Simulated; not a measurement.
# GeSb2O: a trial structure relaxed

The task: take a trial cell of GeSb2O to zero force and stress.

Program: an electronic-structure code. Level of theory: DFT PBE, scalar-relativistic, plane waves, PAW. These are calculated values, not measurements.

### Step 1. The structure to begin with

The structure is hexagonal, space group P6/mmm (No. 191). The conventional cell has a = 5.044 Å, b = 5.044 Å, c = 4.890 Å, α = 90.00°, β = 90.00°, γ = 120.00°. Ge (site symmetry 6/mmm) is surrounded by 2 O at 2.45 Å. Around Sb (site symmetry -6m2) lie 3 Sb at 2.91 Å and 3 O at 2.91 Å. O (site symmetry 6/mmm) has 2 Ge at 2.45 Å and 6 Sb at 2.91 Å as nearest neighbours.

Structure file:

```xyz
4
Lattice="5.0437 0.0000 0.0000 -2.5219 4.3680 0.0000 0.0000 0.0000 4.8904" Properties=species:S:1:pos:R:3 pbc="T T T"
Ge    0.0000    0.0000    2.4452
Sb    0.0000    2.9120    0.0000
Sb    2.5219    1.4560    0.0000
O     0.0000    0.0000    0.0000
```

Recipe of the guess: random cell by space group and Wyckoff sites (P6/mmm, No. 191). The dimensions are guesses.

### Step 2. The guess as it stands, on a coarse mesh

File input.yaml:

```yaml
crystal:
  lattice:
    - [5.04371549, 0.0, 0.0]
    - [-2.52185775, 4.36798575, 0.0]
    - [0.0, 0.0, 4.89041819]
  atoms:
    - { symbol: Ge, position: [0.0, 0.0, 0.5] }
    - { symbol: Sb, position: [0.33333333, 0.66666667, 0.0] }
    - { symbol: Sb, position: [0.66666667, 0.33333333, 0.0] }
    - { symbol: O, position: [0.0, 0.0, 0.0] }
basis:
  ecutwfc: 420
kpoints:
  mp_grid: { grid: [6, 6, 4] }
hamiltonian:
  xc: pbe
scf:
  occupations: { method: gaussian, width: 0.1 }
  lower_state_search: "off"
output:
  forces: true
  stress: true
  eigenvalues: true
```

On the command line:

```sh
> dft run input.yaml --threads 1 --pin off --max-ram 2560MiB --backend cpu --events-out ev --progress --plain --runs-dir out
```

What it wrote (excerpt; [...] marks lines left out):

```text
[...]
SCF converged after 8 iterations
Free energy (F): -17827.482419 eV
[...]
E sigma→0 (E₀):  -17827.474237 eV
Entropy (-TS):   -0.016364 eV (-4.091 meV/atom)
Fermi energy:    7.106323 eV
[...]
--- Forces (eV/Å), atoms counted from 1 ---
  atom   1  Ge     0.00000000    -0.00000000     0.00000000
  atom   2  Sb     0.00000000     0.00000000     0.00000000
  atom   3  Sb    -0.00000000    -0.00000000     0.00000000
  atom   4  O      0.00000000     0.00000000     0.00000000
[...]
--- Stress (GPa, compression-positive) ---
       -2.857243       0.000000       0.000000
        0.000000      -2.857243       0.000000
        0.000000       0.000000     -11.099848
  P = ⅓ Tr σ = -5.6048 GPa (-56.048 kbar)
--- Band table (eV; the first three rows and the last of 21) ---
[...]
```

It took 5.9 s on 1 thread of Intel Xeon at 2.70GHz, shared host; peak memory 0.41 GiB.

From the probe: pressure -5.6 GPa, largest force 0.00 eV/Å, gap on this mesh none (metal). A cheap, loose relaxation comes first.

### Step 3. Coarse relaxation

Edit input.yaml of step 2 so:

```diff
@@ -23 +23,6 @@
   eigenvalues: true
+relax:
+  adjacent_minimum: "off"
+  f_tol: 0.04
+  max_steps: 70
+  cell: { stress_tol: 0.4 }
```

On the command line:

```sh
> dft run input.yaml --threads 1 --pin off --max-ram 2560MiB --backend cpu --events-out ev --progress --plain --runs-dir out
```

What it wrote:

```text
Warning: RAYON_NUM_THREADS=1 ignored (pool sized by the plan → 1); use --threads N
Engine: dft, x86_64-unknown-linux-gnu
Pseudopotentials: kind: paw
Pseudopotential: Ge, paw, valence charge 14, recommended cutoff 420 eV (normal), Ge.paw
Pseudopotential: Sb, paw, valence charge 15, recommended cutoff 420 eV (normal), Sb.paw
Pseudopotential: O, paw, valence charge 6, recommended cutoff 420 eV (normal), O.paw
Functional definition: PBE
  parameter kappa = 0.804
  parameter beta = 0.06672455060314922
  exchange = pbe_x(kappa = kappa, mu = beta*pi^2/3)
  correlation = pbe_c(beta = beta)
Crystal: 4 atoms, lattice volume = 107.740 Å³
Basis set: ecut = 420 eV, 2135 PW (Γ), exchange–correlation on 72×72×72 points (8 copies of the dense FFT grid, shifted against one another)
Bands: 30, of which v1, the nominal top of the filled ones, is band 25 counted from 1 (24 counted from 0)
Symmetry: 24 space group operations
Space group: P6/mmm (ITA 191), of the structure as read, at distance tolerance 4.8e-5 Å
k-points: 21 of 144
Non-local potential: Ge, projectors of the file, l = 0: 2, l = 1: 2, l = 2: 3, l = 3: 1
Non-local potential: Sb, projectors of the file, l = 0: 2, l = 1: 2, l = 2: 2, l = 3: 2
Non-local potential: O, projectors of the file, l = 0: 2, l = 1: 2, l = 2: 1
PAW form: soft (Blöchl's): semilocal exchange-correlation on the pseudo side does not see the compensation charge
PAW one-centre angular grid: Ge, 590 points (default); XC on 64 Gauss nodes
PAW one-centre angular grid: Sb, 590 points (default); XC on 64 Gauss nodes
PAW one-centre angular grid: O, 110 points (default); XC on 64 Gauss nodes
Initial density: superposition of atomic densities (neutral atoms: chi_scale 0, normalization atom), corrected by the library's trained network
Initial wavefunctions: pseudopotential atomic-orbital guess
Functional: x = pbe(κ = 0.804, μ = 0.2195149727645171), c = pbe(β = 0.06672455060314922)
SCF iter   1: F=—  HF=-17827.487851 eV  |F-HF|=—  |Δ(HF+E_count)|=         —  Δρ=4.17e-3  dr2=2.92e-2  ethr=1.77e-3  ⟨swp⟩=6.5  Hψ=2640  notcnv=0
preconditioner: auto → LDOS  [metal: Δε(μ)=0.041 eV  Ē_g=6.414 eV  σ=0.100 eV  W_gap=0.23  n_scr=20 (ndim 8)  ℏωp=15.2 eV  f_vac=0.012  D(μ)=3.38/eV (n_scr^D=20)  β→1.0]
SCF iter   2: F=—  HF=-17827.482660 eV  |F-HF|=—  |Δ(HF+E_count)|=   5.19e-3  Δρ=1.30e-3  dr2=1.55e-3  ethr=5.84e-5  ⟨swp⟩=2.3  Hψ=1143  notcnv=0
preconditioner: auto → Kerker (q_TF=auto, 2.401 Å⁻¹)  [metal: Δε(μ)=0.036 eV  Ē_g=6.393 eV  σ=0.100 eV  W_gap=0.20  n_scr=20 (ndim 8)  ℏωp=15.2 eV  f_vac=0.008  D(μ)=3.29/eV (n_scr^D=20)  β→0.5]
SCF iter   3: F=—  HF=-17827.482525 eV  |F-HF|=—  |Δ(HF+E_count)|=   1.35e-4  Δρ=1.04e-3  dr2=1.32e-3  ethr=3.10e-6  ⟨swp⟩=2.7  Hψ=1131  notcnv=0
SCF iter   4: F=—  HF=-17827.482408 eV  |F-HF|=—  |Δ(HF+E_count)|=   1.17e-4  Δρ=2.68e-4  dr2=9.90e-5  ethr=2.65e-6  ⟨swp⟩=2.0  Hψ=696  notcnv=0
SCF iter   5: F=—  HF=-17827.482417 eV  |F-HF|=—  |Δ(HF+E_count)|=   9.32e-6  Δρ=6.40e-5  dr2=6.36e-6  ethr=1.98e-7  ⟨swp⟩=2.0  Hψ=752  notcnv=0
SCF iter   6: F=—  HF=-17827.482419 eV  |F-HF|=—  |Δ(HF+E_count)|=   1.60e-6  Δρ=2.16e-5  dr2=8.85e-7  ethr=1.27e-8  ⟨swp⟩=2.0  Hψ=941  notcnv=0
SCF iter   7: F=—  HF=-17827.482419 eV  |F-HF|=—  |Δ(HF+E_count)|=   1.23e-7  Δρ=1.16e-5  dr2=2.29e-7  ethr=1.77e-9  ⟨swp⟩=2.0  Hψ=926  notcnv=0
SCF iter   8: F=-17827.482419 eV  HF=-17827.482419 eV  |F-HF|=1.27e-8  |Δ(HF+E_count)|=   1.25e-7  Δρ=5.17e-6  dr2=7.20e-8  ethr=2.00e-10  ⟨swp⟩=5.8  Hψ=2284  notcnv=0
SCF 1 converged in 8 iterations: F = -17827.482419 eV  dr2 = 7.20e-8
relax step   1: F+E_penalty+E_count = -17827.48241861 eV  Δ(F+E_penalty+E_count) = +0.000e0 eV  max|allowed force component| = 2.637e-16 eV/Å  Δτ_max = 0.0000 Å  P = -5.605 GPa  Ω = 107.740 Å³  (8 SCF iters, dr2 threshold 1.00e-7 eV, accepted)
Crystal: 4 atoms, lattice volume = 99.804 Å³
Basis set: ecut = 420 eV, 1941 PW (Γ), exchange–correlation on 72×72×72 points (8 copies of the dense FFT grid, shifted against one another)
Initial density: handed on by an earlier stage of this run
Initial wavefunctions: those handed on with the density
iter 1 solved again at ethr=2.14e-5 eV; its pass at ethr=3.10e-3 eV (dr2=1.07e-2 eV) is discarded
SCF iter   1: F=—  HF=-17827.853795 eV  |F-HF|=—  |Δ(HF+E_count)|=         —  Δρ=2.46e-3  dr2=1.03e-2  ethr=2.14e-5  ⟨swp⟩=2.0  Hψ=3364  notcnv=0
preconditioner: auto → Kerker (q_TF=auto, 2.431 Å⁻¹)  [metal: Δε(μ)=0.061 eV  Ē_g=6.730 eV  σ=0.100 eV  W_gap=0.33  n_scr=20 (ndim 8)  ℏωp=15.8 eV  f_vac=0.000  D(μ)=2.32/eV (n_scr^D=20)]
SCF iter   2: F=—  HF=-17827.852645 eV  |F-HF|=—  |Δ(HF+E_count)|=   1.15e-3  Δρ=1.42e-3  dr2=4.18e-3  ethr=2.06e-5  ⟨swp⟩=1.0  Hψ=630  notcnv=0
SCF iter   3: F=—  HF=-17827.851743 eV  |F-HF|=—  |Δ(HF+E_count)|=   9.02e-4  Δρ=3.48e-4  dr2=1.86e-4  ethr=8.36e-6  ⟨swp⟩=1.7  Hψ=662  notcnv=0
SCF iter   4: F=—  HF=-17827.851735 eV  |F-HF|=—  |Δ(HF+E_count)|=   7.97e-6  Δρ=1.61e-4  dr2=3.03e-5  ethr=3.72e-7  ⟨swp⟩=2.0  Hψ=933  notcnv=0
SCF iter   5: F=—  HF=-17827.851725 eV  |F-HF|=—  |Δ(HF+E_count)|=   1.08e-5  Δρ=6.04e-5  dr2=6.97e-6  ethr=6.05e-8  ⟨swp⟩=2.0  Hψ=906  notcnv=0
SCF iter   6: F=—  HF=-17827.851724 eV  |F-HF|=—  |Δ(HF+E_count)|=   2.73e-7  Δρ=2.20e-5  dr2=1.29e-6  ethr=1.39e-8  ⟨swp⟩=2.0  Hψ=825  notcnv=0
SCF iter   7: F=-17827.851724 eV  HF=-17827.851724 eV  |F-HF|=2.45e-8  |Δ(HF+E_count)|=   8.38e-8  Δρ=8.07e-6  dr2=1.26e-7  ethr=8.00e-10  ⟨swp⟩=6.3  Hψ=2526  notcnv=0
SCF 2 converged in 7 iterations: F = -17827.851724 eV  dr2 = 1.26e-7
relax step   2: F+E_penalty+E_count = -17827.85172442 eV  Δ(F+E_penalty+E_count) = -3.693e-1 eV  max|allowed force component| = 2.591e-16 eV/Å  Δτ_max = 0.0000 Å  P = -3.156 GPa  Ω = 99.804 Å³  energy of the carried Pulay correction = +6.968e-3 eV  (7 SCF iters, dr2 threshold 4.00e-7 eV, accepted)
Crystal: 4 atoms, lattice volume = 95.309 Å³
Basis set: ecut = 420 eV, 1869 PW (Γ), exchange–correlation on 72×72×72 points (8 copies of the dense FFT grid, shifted against one another)
iter 1 solved again at ethr=6.48e-6 eV; its pass at ethr=3.10e-3 eV (dr2=3.24e-3 eV) is discarded
SCF iter   1: F=—  HF=-17828.113820 eV  |F-HF|=—  |Δ(HF+E_count)|=         —  Δρ=1.99e-3  dr2=3.58e-3  ethr=6.48e-6  ⟨swp⟩=2.1  Hψ=3698  notcnv=0
preconditioner: auto → Kerker (q_TF=auto, 2.450 Å⁻¹)  [metal: Δε(μ)=0.012 eV  Ē_g=6.924 eV  σ=0.100 eV  W_gap=0.07  n_scr=20 (ndim 8)  ℏωp=16.1 eV  f_vac=0.000  D(μ)=2.35/eV (n_scr^D=20)]
SCF iter   2: F=—  HF=-17828.113336 eV  |F-HF|=—  |Δ(HF+E_count)|=   4.85e-4  Δρ=1.15e-3  dr2=1.71e-3  ethr=6.48e-6  ⟨swp⟩=1.0  Hψ=630  notcnv=0
SCF iter   3: F=—  HF=-17828.112959 eV  |F-HF|=—  |Δ(HF+E_count)|=   3.76e-4  Δρ=2.97e-4  dr2=1.39e-4  ethr=3.43e-6  ⟨swp⟩=2.0  Hψ=833  notcnv=0
SCF iter   4: F=—  HF=-17828.112926 eV  |F-HF|=—  |Δ(HF+E_count)|=   3.31e-5  Δρ=1.73e-4  dr2=3.72e-5  ethr=2.77e-7  ⟨swp⟩=2.0  Hψ=894  notcnv=0
SCF iter   5: F=—  HF=-17828.112923 eV  |F-HF|=—  |Δ(HF+E_count)|=   2.99e-6  Δρ=4.97e-5  dr2=4.49e-6  ethr=7.44e-8  ⟨swp⟩=2.1  Hψ=796  notcnv=0
SCF iter   6: F=—  HF=-17828.112924 eV  |F-HF|=—  |Δ(HF+E_count)|=   6.80e-7  Δρ=1.78e-5  dr2=5.45e-7  ethr=8.97e-9  ⟨swp⟩=2.0  Hψ=799  notcnv=0
SCF iter   7: F=-17828.112924 eV  HF=-17828.112924 eV  |F-HF|=2.17e-9  |Δ(HF+E_count)|=   1.72e-7  Δρ=4.01e-6  dr2=2.10e-8  ethr=8.00e-10  ⟨swp⟩=5.0  Hψ=2379  notcnv=0
SCF 3 converged in 7 iterations: F = -17828.112924 eV  dr2 = 2.10e-8
relax step   3: F+E_penalty+E_count = -17828.11292412 eV  Δ(F+E_penalty+E_count) = -2.612e-1 eV  max|allowed force component| = 1.619e-16 eV/Å  Δτ_max = 0.0000 Å  P = -1.584 GPa  Ω = 95.309 Å³  energy of the carried Pulay correction = +1.103e-2 eV  (7 SCF iters, dr2 threshold 4.00e-7 eV, accepted)
[... from here on, the SCF cycles and remarks between the steps are left out ...]
relax step   4: F+E_penalty+E_count = -17828.27852989 eV  Δ(F+E_penalty+E_count) = -1.656e-1 eV  max|allowed force component| = 2.220e-16 eV/Å  Δτ_max = 0.0000 Å  P = +0.013 GPa  Ω = 91.723 Å³  energy of the carried Pulay correction = +1.435e-2 eV  (7 SCF iters, dr2 threshold 4.00e-7 eV, accepted)
relax step   5: F+E_penalty+E_count = -17828.37502123 eV  Δ(F+E_penalty+E_count) = -9.649e-2 eV  max|allowed force component| = 2.174e-16 eV/Å  Δτ_max = 0.0000 Å  P = +1.712 GPa  Ω = 89.559 Å³  energy of the carried Pulay correction = +1.628e-2 eV  (7 SCF iters, dr2 threshold 4.00e-7 eV, accepted)
relax step   6: F+E_penalty+E_count = -17828.42993221 eV  Δ(F+E_penalty+E_count) = -5.491e-2 eV  max|allowed force component| = 2.961e-16 eV/Å  Δτ_max = 0.0000 Å  P = +1.802 GPa  Ω = 90.632 Å³  energy of the carried Pulay correction = +1.493e-2 eV  (7 SCF iters, dr2 threshold 4.00e-7 eV, accepted)
relax step   7: F+E_penalty+E_count = -17828.44156471 eV  Δ(F+E_penalty+E_count) = -1.163e-2 eV  max|allowed force component| = 1.110e-16 eV/Å  Δτ_max = 0.0000 Å  P = -0.055 GPa  Ω = 93.342 Å³  energy of the carried Pulay correction = +1.219e-2 eV  (6 SCF iters, dr2 threshold 4.00e-7 eV, accepted)
relax step   8: F+E_penalty+E_count = -17828.44649462 eV  Δ(F+E_penalty+E_count) = -4.930e-3 eV  max|allowed force component| = 7.401e-17 eV/Å  Δτ_max = 0.0000 Å  P = +0.004 GPa  Ω = 93.342 Å³  stress off target by 4.46e-1 GPa  SCF on the basis re-selected at this cell (its energy is not comparable with the rows above)  (6 SCF iters)
relax step   9: F+E_penalty+E_count = -17828.44480335 eV  Δ(F+E_penalty+E_count) = +1.691e-3 eV  max|allowed force component| = 7.401e-17 eV/Å  Δτ_max = 0.0000 Å  P = +0.049 GPa  Ω = 93.809 Å³  energy of the carried Pulay correction = -6.008e-4 eV  (6 SCF iters, dr2 threshold 4.00e-7 eV, rejected (line search))
relax step  10: F+E_penalty+E_count = -17828.44704645 eV  Δ(F+E_penalty+E_count) = -5.518e-4 eV  max|allowed force component| = 2.405e-16 eV/Å  Δτ_max = 0.0000 Å  P = -0.006 GPa  Ω = 93.573 Å³  energy of the carried Pulay correction = -2.878e-4 eV  (7 SCF iters, accepted)
iter 1 solved again at ethr=8.64e-8 eV; its pass at ethr=3.10e-3 eV (dr2=4.32e-5 eV) is discarded
SCF iter   1: F=—  HF=-17828.447189 eV  |F-HF|=—  |Δ(HF+E_count)|=         —  Δρ=1.48e-4  dr2=4.99e-7  ethr=8.64e-8  ⟨swp⟩=3.0  Hψ=4198  notcnv=0
preconditioner: auto → Kerker (q_TF=auto, 2.458 Å⁻¹)  [metal: Δε(μ)=0.040 eV  Ē_g=6.984 eV  σ=0.100 eV  W_gap=0.22  n_scr=26 (ndim 8)  ℏωp=16.3 eV  f_vac=0.000  D(μ)=4.24/eV (n_scr^D=32)]
SCF iter   2: F=—  HF=-17828.447256 eV  |F-HF|=—  |Δ(HF+E_count)|=   6.74e-5  Δρ=7.50e-5  dr2=1.19e-7  ethr=9.98e-10  ⟨swp⟩=2.0  Hψ=862  notcnv=0
iter 3 did not close the SCF: its close was put off for the readings that it lacked (scf_convergence_deferred on its scf_iter line)
SCF iter   3: F=-17828.447306 eV  HF=-17828.447306 eV  |F-HF|=1.80e-7  |Δ(HF+E_count)|=   4.91e-5  Δρ=4.75e-6  dr2=9.48e-10  ethr=2.39e-10  ⟨swp⟩=2.0  Hψ=696  notcnv=0
iter 4 did not close the SCF: its close was put off for the readings that it lacked (scf_convergence_deferred on its scf_iter line)
SCF iter   4: F=-17828.447306 eV  HF=-17828.447306 eV  |F-HF|=1.60e-10  |Δ(HF+E_count)|=   1.80e-7  Δρ=3.77e-7  dr2=8.47e-11  ethr=1.90e-12  ⟨swp⟩=2.3  Hψ=978  notcnv=0
iter 5 did not close the SCF: its close was put off for the readings that it lacked (scf_convergence_deferred on its scf_iter line)
SCF iter   5: F=-17828.447306 eV  HF=-17828.447306 eV  |F-HF|=1.46e-11  |Δ(HF+E_count)|=  1.86e-10  Δρ=9.46e-8  dr2=1.43e-11  ethr=1.00e-12  ⟨swp⟩=1.0  Hψ=630  notcnv=0
iter 6 did not close the SCF: its close was put off for the readings that it lacked (scf_convergence_deferred on its scf_iter line)
SCF iter   6: F=-17828.447306 eV  HF=-17828.447306 eV  |F-HF|=7.28e-12  |Δ(HF+E_count)|=    0.00e0  Δρ=4.04e-8  dr2=1.43e-12  ethr=1.00e-12  ⟨swp⟩=1.0  Hψ=630  notcnv=0
SCF iter   7: F=-17828.447306 eV  HF=-17828.447306 eV  |F-HF|=7.28e-12  |Δ(HF+E_count)|=  3.64e-12  Δρ=2.00e-8  dr2=3.08e-13  ethr=1.00e-12  ⟨swp⟩=2.0  Hψ=1431  notcnv=0
SCF 11 converged in 7 iterations: F = -17828.447306 eV  dr2 = 3.08e-13
relax step  11: F+E_penalty+E_count = -17828.44730571 eV  Δ(F+E_penalty+E_count) = -2.593e-4 eV  max|allowed force component| = 7.401e-17 eV/Å  Δτ_max = 0.0000 Å  P = -0.002 GPa  Ω = 93.573 Å³  stress off target by 2.77e-2 GPa  SCF on the basis re-selected at this cell (its energy is not comparable with the rows above)  (7 SCF iters)
basis re-selected at this cell: Δ(F+E_penalty+E_count) = -2.593e-4 eV, ΔP = +0.004 GPa vs the last step (what re-selecting the basis moved, of the pressure what is left beyond the Pulay correction that the steps carried, after the strain that the cell walked since its last selection, with what the two solves' SCF thresholds leave and, on support functions, any second-order correction that the steps lacked; it is no measure of the basis error at this ecutwfc). This SCF's stress stands 2.77e-2 GPa from its target on what of the cell is left free (relax.cell.stress_tol is 4.00e-1 GPa) and its largest allowed force component is 7.40e-17 eV/Å (relax.f_tol is 4.00e-2 eV/Å): within both
SCF converged after 7 iterations
Free energy (F): -17828.447306 eV
Harris-Foulkes:  -17828.447306 eV  (|F-HF|=7.28e-12)
Internal energy: -17828.426106 eV  (E = F + TS)
E sigma→0 (E₀):  -17828.436706 eV
Entropy (-TS):   -0.021200 eV (-5.300 meV/atom)
Fermi energy:    8.880090 eV
--- Per-component energies (eV) ---
  E_band       = -516.678892
  E_kinetic    = 694.190694
  E_local      = -5993.574640  (includes V_loc(G=0)·N_el)
  E_nonlocal   = 1186.555931
  E_hartree    = 2635.118350
  E_xc         = -423.599492
  E_vxc        = -347.479428  (∫ρ·V_xc dr)
  E_paw        = -11322.632822  (= ΣΔE_a)
  E_vpaw       = -1326.610810  (= ΣTr[D̂ρ^β])
  E_aug_tail   = 0.002676  (compensation charges beyond the density's cutoff)
  E_ewald      = -4604.486803
  E_smearing   = -0.021200  (= −TS)
  E_closure    = 0.000000  (closes the sum)
  Σ components = -17828.447306   (vs F -17828.447306, Δ=0.00e0)
--- Forces (eV/Å), atoms counted from 1 ---
  atom   1  Ge     0.00000000     0.00000000     0.00000000
  atom   2  Sb     0.00000000     0.00000000     0.00000000
  atom   3  Sb    -0.00000000    -0.00000000     0.00000000
  atom   4  O     -0.00000000     0.00000000     0.00000000
  max |Σ_I F_I| component: 3.70e-17 eV/Å
--- Stress (GPa, compression-positive) ---
       -0.016902      -0.000000       0.000000
       -0.000000      -0.016902       0.000000
        0.000000       0.000000       0.027744
  P = ⅓ Tr σ = -0.0020 GPa (-0.020 kbar)
--- Band table (eV; the first three rows and the last of 21) ---
  k-point 0: bands = ["-20.3508", "-20.3508", "-20.3508", "-20.3250", "-20.3250", "-20.2921", "-20.2921", "-20.2898", "-20.2898", "-20.2792", "-16.3245", "-16.1738", "-16.1738", "-16.1031", "-16.1031", "-10.1395", "-2.0714", "1.9023", "1.9766", "3.7793", "3.7793", "3.8155", "5.7695", "5.7695", "9.1552", "10.0418", "10.0418", "12.3019", "13.7503", "13.7503"]
  k-point 1: bands = ["-20.3506", "-20.3506", "-20.3424", "-20.3276", "-20.3276", "-20.2920", "-20.2920", "-20.2916", "-20.2916", "-20.2705", "-16.2551", "-16.1737", "-16.1737", "-16.1071", "-16.1071", "-10.1594", "-1.7861", "-0.0999", "2.3398", "4.1569", "4.1569", "6.1199", "6.1199", "6.1257", "7.7883", "9.6759", "9.6759", "10.0897", "12.4045", "12.4045"]
  k-point 2: bands = ["-20.3504", "-20.3504", "-20.3340", "-20.3302", "-20.3302", "-20.2937", "-20.2937", "-20.2917", "-20.2917", "-20.2618", "-16.1835", "-16.1735", "-16.1735", "-16.1111", "-16.1111", "-10.1817", "-1.3340", "-1.2017", "2.8114", "4.6509", "4.6509", "5.2111", "6.5552", "6.5552", "8.4799", "8.9383", "8.9383", "10.1454", "11.8728", "11.8728"]
  k-point 20: bands = ["-20.3901", "-20.3501", "-20.3501", "-20.3343", "-20.3120", "-20.3120", "-20.2897", "-20.2683", "-20.2683", "-20.2511", "-16.1834", "-16.1735", "-16.1735", "-16.1113", "-16.1113", "-10.1596", "-1.1714", "-0.0909", "-0.0909", "5.3117", "5.3117", "5.4873", "5.4873", "5.8330", "8.9027", "10.3192", "10.3192", "10.6192", "10.6192", "13.9480"]
--- Relaxed structure (9 steps of the walk, 8 accepted, 2 SCFs on fresh bases) ---
  F+E_penalty+E_count = -17828.44730571 eV   max|allowed force component| = 7.401e-17 eV/Å   (the final SCF, on the basis selected at the relaxed cell)
  cell:  # Å, volume = 93.5727 Å³
    - [5.328024648129334, 3.049474366449575e-9, 0.0]
    - [-2.6640123267055897, 4.614204695744912, 0.0]
    - [0.0, 0.0, 3.806152127385974]
  atoms:
    - { symbol: Ge, position: [4.880771700145542e-35, 6.246359104942698e-35, 0.5] }
    - { symbol: Sb, position: [0.3333333333333332, 0.6666666666666665, 0.0] }
    - { symbol: Sb, position: [0.6666666666666667, 0.33333333333333326, 0.0] }
    - { symbol: O, position: [9.91643485461828e-35, 1.506474843079352e-34, 0.0] }
```

Run time: 45 s. Hardware: 1 thread of Intel Xeon at 2.70GHz, shared host; peak memory 0.44 GiB.

The steps of the relaxation:

```csv
step,energy from step 1 (eV/cell),largest force component (eV/Å),pressure (GPa),volume (Å³)
1,0.0000,0.0000,-5.60,107.74
2,-0.3693,0.0000,-3.16,99.80
3,-0.6305,0.0000,-1.58,95.31
4,-0.7961,0.0000,0.01,91.72
5,-0.8926,0.0000,1.71,89.56
6,-0.9475,0.0000,1.80,90.63
7,-0.9591,0.0000,-0.05,93.34
8,-0.9641,0.0000,0.00,93.34
9,-0.9624,0.0000,0.05,93.81
10,-0.9646,0.0000,-0.01,93.57
11,-0.9649,0.0000,0.00,93.57
```

Step 1 is the start. Steps 8, 11 each repeat the geometry before them on a plane-wave basis chosen anew, so the energy can jump there without any move. Step 9 was tried and not accepted.

|  | before | after | change |
| --- | --- | --- | --- |
| a (Å) | 5.044 | 5.328 | +5.6 % |
| b (Å) | 5.044 | 5.328 | +5.6 % |
| c (Å) | 4.890 | 3.806 | -22.2 % |
| volume (Å³/atom) | 26.94 | 23.39 | -13.1 % |
| shortest distance (Å) | 2.445 | 1.903 | -22.2 % |
| space group (0.01 Å) | P6/mmm | P6/mmm | same |

The run keeps the 24 symmetry operations of the start, so it could not have lowered the symmetry.

[end of part 1 of 3]
